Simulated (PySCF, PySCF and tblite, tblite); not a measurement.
# C3H11BNO2+: conformers and averaged spectra, part 2 of 2

PySCF and tblite. Atoms count from 0.

## 5. The ensemble: properties at KT2/pcSseg-1 in chloroform

The job: settings as JSON, then the geometry in Å.

```
{"job": {"study": "conf", "smiles": "COB(C[NH3+])OC", "search": {"seed": 2028, "n_embed": 150, "ff_keep": 22, "window": 3.0, "nmax": 10, "temps": [250, 273.15, 298.15, 323.15, 373.15], "t_ref": 298.15, "order": 0.002}, "level": {"nmr": {"xc": "KT2", "basis": "pcSseg-1", "solvent": "chloroform"}, "sp": {"xc": "PBE0", "basis": "def2-SVP", "solvent": "chloroform"}}, "kind": "conf"}, "charge": 1, "multiplicity": 1}
C     -0.353283     2.437491    -0.501536
O     -0.707933     1.073761    -0.284044
B      0.172217     0.088159     0.018097
C     -0.624830    -1.330850     0.214314
N     -2.057656    -1.080180    -0.139483
O      1.467059     0.307045     0.144522
C      2.499991    -0.604942     0.457876
H     -0.547965     2.681765    -1.545845
H     -0.978255     3.054256     0.143696
H      0.696995     2.601263    -0.272641
H     -0.224444    -2.130964    -0.404468
H     -0.561862    -1.664968     1.248652
H     -2.711003    -1.411858     0.574729
H     -2.306013    -1.500684    -1.038867
H     -2.106416    -0.038184    -0.232542
H      3.148239    -0.130096     1.194356
H      3.076222    -0.803480    -0.446926
H      2.110179    -1.541215     0.858453
```

The program printed:

```text
conformer  sym    E(xTB)   E(DFT)   G(298.15 K)  weight  dipole/D
    1     C1      0.000    0.000    0.000   1.0000    7.616

mean shielding (ppm) by class
class atoms           250 K   273.15 K   298.15 K   323.15 K   373.15 K
  0 C  0,6          128.851    128.851    128.851    128.851    128.851
  1 O  1,5           223.68     223.68     223.68     223.68     223.68
  2 B  2             79.807     79.807     79.807     79.807     79.807
  3 C  3            154.755    154.755    154.755    154.755    154.755
  4 N  4            220.242    220.242    220.242    220.242    220.242
  5 H  7,8,9         27.323     27.323     27.323     27.323     27.323
  6 H  10,11         28.559     28.559     28.559     28.559     28.559
  7 H  12,13,14      25.698     25.698     25.698     25.698     25.698
```

Wall time 34 s (1 thread of Arm Neoverse V2, shared host). This counts the runs that the step sums up.

The search (ETKDG and KDG, UFF, GFN2-xTB) embedded 150 structures, kept 6 distinct ones after the force field and 1 after xTB; 1 was carried on (window 3.0 kcal/mol at the search's own energies). Energies: PBE0/def2-SVP in chloroform with D3(BJ).

Conformer by conformer (298 K):

| no. | group | mirror pair | ΔE xTB | ΔE DFT | ΔG | weight (%) | C0–O1–B2–O5 (°) | O1–B2–C3–N4 (°) | O1–B2–O5–C6 (°) | A, B, C (GHz) |
| --- | --- | --- | --- | --- | --- | --- | --- | --- | --- | --- |
| 1 | C1 | no | 0.00 | 0.00 | 0.00 | 100.0 | 0 | 5 | 180 | 2.79, 2.13, 1.24 |

Energies in kcal/mol. ΔG holds xTB vibrations and rotation, symmetry numbers and mirror pairs.

Shifts against references run at the same level (1H TMS 31.60, 13C TMS 186.2 ppm of shielding), by class of atoms, at 298 K:

| atoms | environment | average |
| --- | --- | --- |
| C0, C6 | methyl carbon bonded to O | 57.4 |
| C3 | sp3 CH2 bonded to B and N | 31.5 |
| H12, H13, H14 | hydrogen on an ammonium nitrogen | 5.91 |
| H7, H8, H9 and 3 more | hydrogen on a methyl carbon bonded to O | 4.28 |
| H10, H11 | hydrogen on an sp3 CH2 bonded to B and N | 3.04 |
| O1, O5 | oxygen bonded to C, B | 223.7 (σ) |
| B2 | boron bonded to C, 2 O | 79.8 (σ) |
| N4 | ammonium nitrogen | 220.2 (σ) |

Effective distances for nuclear Overhauser effects, ⟨r⁻⁶⟩^(−1/6) over all pairs of two classes (Å): H10···H12 2.52; H7···H10 3.50.

## 6. Shieldings, conformer 1: KT2/pcSseg-1 in chloroform

The job: settings as JSON, then the geometry in Å.

```
{"job": {"xc": "KT2", "basis": "pcSseg-1", "solvent": "chloroform", "kind": "nmr", "pop": false}, "charge": 1, "multiplicity": 1}
C     -0.314200     2.487200    -0.239300
O     -0.035100     1.265500    -0.868800
B      0.242000     0.251900     0.189400
C     -0.961400    -0.646200     0.735800
N     -1.564400    -1.453500    -0.315200
O      1.594800     0.080000     0.705100
C      2.268400    -0.863300    -0.095200
H     -0.503700     3.249700    -1.025200
H     -1.242500     2.425100     0.381700
H      0.531400     2.857500     0.374400
H     -0.566100    -1.328800     1.532800
H     -1.734500     0.001200     1.202600
H     -2.332900    -2.037100     0.092900
H     -0.843700    -2.084000    -0.754900
H     -1.976500    -0.818900    -1.053600
H      3.296300    -0.987000     0.311200
H      2.356700    -0.521000    -1.145600
H      1.776400    -1.871800    -0.039700
```

The program printed:

```text
coarse grid: 14400 points
cycle   1  E = -356.1506678871  dE =  7.301e-01  |g| = 9.740e-01  |ddm| = 3.446e+00
cycle   2  E = -355.1671717745  dE =  9.835e-01  |g| = 2.279e+00  |ddm| = 3.156e+00
cycle   3  E = -356.3205810269  dE = -1.153e+00  |g| = 2.185e-01  |ddm| = 2.732e+00
cycle   4  E = -356.3293361345  dE = -8.755e-03  |g| = 1.117e-01  |ddm| = 2.496e-01
cycle   5  E = -356.3324092929  dE = -3.073e-03  |g| = 1.962e-02  |ddm| = 9.363e-02
cycle   6  E = -356.3324905760  dE = -8.128e-05  |g| = 5.979e-03  |ddm| = 1.814e-02
cycle   7  E = -356.3324959758  dE = -5.400e-06  |g| = 3.799e-03  |ddm| = 7.686e-03
cycle   8  E = -356.3324984691  dE = -2.493e-06  |g| = 9.853e-04  |ddm| = 3.158e-03
final grid: 137336 points
cycle   9  E = -356.3890020074  dE = -2.944e-04  |g| = 1.383e-02  |ddm| = 4.471e-02
cycle  10  E = -356.3889580970  dE =  4.391e-05  |g| = 1.953e-02  |ddm| = 2.717e-02
cycle  11  E = -356.3890428206  dE = -8.472e-05  |g| = 2.798e-03  |ddm| = 1.688e-02
cycle  12  E = -356.3890443213  dE = -1.501e-06  |g| = 6.886e-04  |ddm| = 2.177e-03
cycle  13  E = -356.3890444095  dE = -8.820e-08  |g| = 2.458e-04  |ddm| = 5.779e-04
cycle  14  E = -356.3890444225  dE = -1.299e-08  |g| = 6.052e-05  |ddm| = 2.463e-04
cycle  15  E = -356.3890444230  dE = -5.293e-10  |g| = 2.992e-05  |ddm| = 6.085e-05
converged SCF energy = -356.3890444230

GIAO shielding tensors (ppm)
atom      isotropic    diamagn.    paramagn.     s11        s22        s33       span
  0 C      131.124     244.603    -113.478     95.931    114.727    182.715     86.784
  1 O      224.797     400.946    -176.150    158.791    211.966    303.633    144.843
  2 B       56.223     198.932    -142.710     40.479     53.234     74.955     34.476
  3 C      153.782     257.884    -104.102    139.844    145.281    176.222     36.378
  4 N      207.413     317.867    -110.454    202.823    207.585    211.832      9.009
  5 O      213.636     399.152    -185.516    136.198    201.568    303.143    166.945
  6 C      132.196     246.477    -114.281     98.580    116.862    181.147     82.566
  7 H       26.677      26.933      -0.256     23.458     24.209     32.363      8.906
  8 H       27.379      29.141      -1.762     22.936     25.680     33.519     10.583
  9 H       27.329      28.303      -0.974     23.014     25.418     33.557     10.543
 10 H       27.596      31.323      -3.728     23.954     26.552     32.280      8.326
 11 H       27.634      31.035      -3.400     24.382     26.064     32.456      8.074
 12 H       25.127      23.279       1.848     18.416     21.255     35.711     17.295
 13 H       25.520      28.446      -2.926     19.009     23.261     34.291     15.282
 14 H       25.063      28.247      -3.184     18.639     23.051     33.499     14.860
 15 H       26.526      26.859      -0.333     23.275     24.245     32.059      8.783
 16 H       27.285      29.608      -2.323     23.184     25.561     33.110      9.926
 17 H       27.220      30.087      -2.867     23.130     25.810     32.720      9.590
```

It took 18 s on 1 thread of Arm Neoverse V2, shared host; peak memory 0.76 GiB.

In short: HOMO -7.34 eV, LUMO -3.50 eV.

The input is unsound on purpose (geometries not relaxed beyond the force field), so these values are not to be used.

## 7. Single-point energy, conformer 1: PBE0/def2-SVP in chloroform

Changed since step 6:

```diff
@@ -1,2 +1,2 @@
-{"job": {"xc": "KT2", "basis": "pcSseg-1", "solvent": "chloroform", "kind": "nmr", "pop": false}, "charge": 1, "multiplicity": 1}
+{"job": {"xc": "PBE0", "basis": "def2-SVP", "solvent": "chloroform", "kind": "sp"}, "charge": 1, "multiplicity": 1}
 C     -0.314200     2.487200    -0.239300
```

The program printed:

```text
coarse grid: 14400 points
cycle   1  E = -350.0234842096  dE =  7.263e-01  |g| = 7.812e-01  |ddm| = 3.985e+00
cycle   2  E = -349.8691155053  dE =  1.544e-01  |g| = 1.201e+00  |ddm| = 1.840e+00
cycle   3  E = -350.1455667957  dE = -2.765e-01  |g| = 6.554e-02  |ddm| = 1.179e+00
cycle   4  E = -350.1462523675  dE = -6.856e-04  |g| = 3.410e-02  |ddm| = 7.123e-02
cycle   5  E = -350.1465042917  dE = -2.519e-04  |g| = 6.394e-03  |ddm| = 2.789e-02
cycle   6  E = -350.1465117256  dE = -7.434e-06  |g| = 1.792e-03  |ddm| = 5.120e-03
final grid: 137336 points
cycle   7  E = -350.1983842530  dE = -3.983e-05  |g| = 9.976e-03  |ddm| = 2.382e-02
cycle   8  E = -350.1983676738  dE =  1.658e-05  |g| = 1.376e-02  |ddm| = 1.668e-02
cycle   9  E = -350.1984048255  dE = -3.715e-05  |g| = 1.182e-03  |ddm| = 1.023e-02
cycle  10  E = -350.1984051242  dE = -2.988e-07  |g| = 1.782e-04  |ddm| = 1.234e-03
cycle  11  E = -350.1984051303  dE = -6.108e-09  |g| = 6.297e-05  |ddm| = 1.840e-04
cycle  12  E = -350.1984051310  dE = -6.855e-10  |g| = 2.820e-05  |ddm| = 7.532e-05
converged SCF energy = -350.1984051310
```

Run time: 7.5 s. Hardware: 1 thread of Arm Neoverse V2, shared host; peak memory 0.64 GiB.

In short: HOMO -8.72 eV, LUMO -2.18 eV.

The input is unsound on purpose (geometries not relaxed beyond the force field), so these values are not to be used.

## 8. The ensemble: properties at KT2/pcSseg-1 in chloroform (faulty)

The job: settings as JSON, then the geometry in Å.

```
{"job": {"study": "conf", "smiles": "COB(C[NH3+])OC", "search": {"seed": 2028, "n_embed": 150, "ff_keep": 22, "window": 3.0, "nmax": 10, "temps": [250, 273.15, 298.15, 323.15, 373.15], "t_ref": 298.15, "order": 0.002}, "level": {"nmr": {"xc": "KT2", "basis": "pcSseg-1", "solvent": "chloroform"}, "sp": {"xc": "PBE0", "basis": "def2-SVP", "solvent": "chloroform"}, "alter": {"geometry": "force_field"}, "change": "geometries not relaxed beyond the force field", "top": 3}, "kind": "conf"}, "charge": 1, "multiplicity": 1}
C     -0.314200     2.487200    -0.239300
O     -0.035100     1.265500    -0.868800
B      0.242000     0.251900     0.189400
C     -0.961400    -0.646200     0.735800
N     -1.564400    -1.453500    -0.315200
O      1.594800     0.080000     0.705100
C      2.268400    -0.863300    -0.095200
H     -0.503700     3.249700    -1.025200
H     -1.242500     2.425100     0.381700
H      0.531400     2.857500     0.374400
H     -0.566100    -1.328800     1.532800
H     -1.734500     0.001200     1.202600
H     -2.332900    -2.037100     0.092900
H     -0.843700    -2.084000    -0.754900
H     -1.976500    -0.818900    -1.053600
H      3.296300    -0.987000     0.311200
H      2.356700    -0.521000    -1.145600
H      1.776400    -1.871800    -0.039700
```

The program printed:

```text
conformer  sym    E(xTB)   E(DFT)   G(298.15 K)  weight  dipole/D
    1     C1      0.000    0.000    0.000   1.0000   10.623

mean shielding (ppm) by class
class atoms           250 K   273.15 K   298.15 K   323.15 K   373.15 K
  0 C  0,6           131.66     131.66     131.66     131.66     131.66
  1 O  1,5          219.216    219.216    219.216    219.216    219.216
  2 B  2             56.223     56.223     56.223     56.223     56.223
  3 C  3            153.782    153.782    153.782    153.782    153.782
  4 N  4            207.413    207.413    207.413    207.413    207.413
  5 H  7,8,9         27.069     27.069     27.069     27.069     27.069
  6 H  10,11         27.615     27.615     27.615     27.615     27.615
  7 H  12,13,14      25.237     25.237     25.237     25.237     25.237
```

Run time: 26 s. Hardware: 1 thread of Arm Neoverse V2, shared host. This counts the runs that the step sums up.

The input of this level is altered on purpose: geometries not relaxed beyond the force field. Its averages are a test of that setting.

Against the first level, at 298 K (shieldings, ppm; largest changes first):

| atoms | KT2/pcSseg-1 in chloroform | KT2/pcSseg-1 in chloroform (faulty) | change |
| --- | --- | --- | --- |
| B2 | 79.8 | 56.2 | -23.6 |
| N4 | 220.2 | 207.4 | -12.8 |
| O1, O5 | 223.7 | 219.2 | -4.5 |
| C0, C6 | 128.9 | 131.7 | +2.8 |
| C3 | 154.8 | 153.8 | -1.0 |
| H10, H11 | 28.56 | 27.61 | -0.94 |
| H12, H13, H14 | 25.70 | 25.24 | -0.46 |
| H7, H8, H9 and 3 more | 27.32 | 27.07 | -0.25 |

Weights: from PBE0/def2-SVP in chloroform energies 1: 100 %; from PBE0/def2-SVP in chloroform energies 1: 100 % (with a dispersion term where the level has one and the same thermal terms, so they don't follow from the SCF energies alone). Times: 34 s and 26 s.

## 9. Outcome

This closing draws on all 2 parts.

```
                                        quantity                                                 value
                                      conformers  1; the first in weight is no. 1 (C1), 100 % at 298 K
averaged 13C shifts (KT2/pcSseg-1 in chloroform)                                        57.4, 31.5 ppm
 averaged 1H shifts (KT2/pcSseg-1 in chloroform)                                  5.91, 4.28, 3.04 ppm
```

In words: The search found one conformer in the window, so the averages are its own values. Protons on O, N, S or Se exchange and bind to solvent, so their values hold for the lone molecule only. The level with a deliberate fault (geometries not relaxed beyond the force field) differs from the sound values by up to 23.6 ppm.
